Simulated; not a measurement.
# TlI: the cost of one run

Code: an electronic-structure code. PAW datasets, plane waves. No spin polarisation and no zero-point or thermal motion.

## 1. The cell

The unstrained cell was relaxed with r2SCAN+rVV10; in each strained cell the atoms were relaxed again with r2SCAN+rVV10. Names of k-points are those of the unstrained zone, where strain can split equivalent points. First state: -2.6 % strain along x alone.

The symmetry is P4/mmm (No. 123, tetragonal); conventional cell a = 4.186 Å, c = 4.076 Å, 35.72 Å³ an atom. Near Tl stand 8 I at 3.59 Å and 2 Tl at 4.08 Å; near I stand 8 Tl at 3.59 Å and 2 I at 4.08 Å.

Structure file:

```xyz
2
Lattice="4.0759 0.0000 0.0000 0.0000 4.1864 0.0000 0.0000 0.0000 4.1864" Properties=species:S:1:pos:R:3 pbc="T T T"
Tl    0.0000    0.0000    0.0000
I     2.0380    2.0932    2.0932
```

## 2. -2.6 % strain along x alone: PBE

File input.yaml:

```yaml
crystal:
  lattice:
    - [4.0759032319, 0.0, 0.0]
    - [0.0, 4.1864248479, 0.0]
    - [0.0, 0.0, 4.1864248479]
  atoms:
    - { symbol: Tl, position: [0.0, 0.0, 0.0] }
    - { symbol: I, position: [0.5, 0.5, 0.5] }
kpoints:
  mp_grid: { grid: [6, 6, 6] }
  band_path:
    path:
      - [0.0, 0.0, 0.0]
      - [0.0, 0.5, 0.0]
      - [0.5, 0.5, 0.0]
      - [0.5, 0.5, 0.5]
      - [0.161458, 0.179687, 0.177083]
    npoints: 1
hamiltonian:
  xc: pbe
scf:
  occupations: { method: fermi_dirac, width: 0.02 }
  n_extra_bands: 4
output:
  forces: true
  stress: true
  eigenvalues: true
```

The run is started by

```console
$ dft run input.yaml --threads 4 --pin off --max-ram 3686MiB --backend cpu --events-out ev --progress --plain --runs-dir out
```

Q: Estimate wall time and peak memory on 4 threads of Arm Neoverse N1, shared host.

About 2.2 s, with a peak of 0.38 GiB.
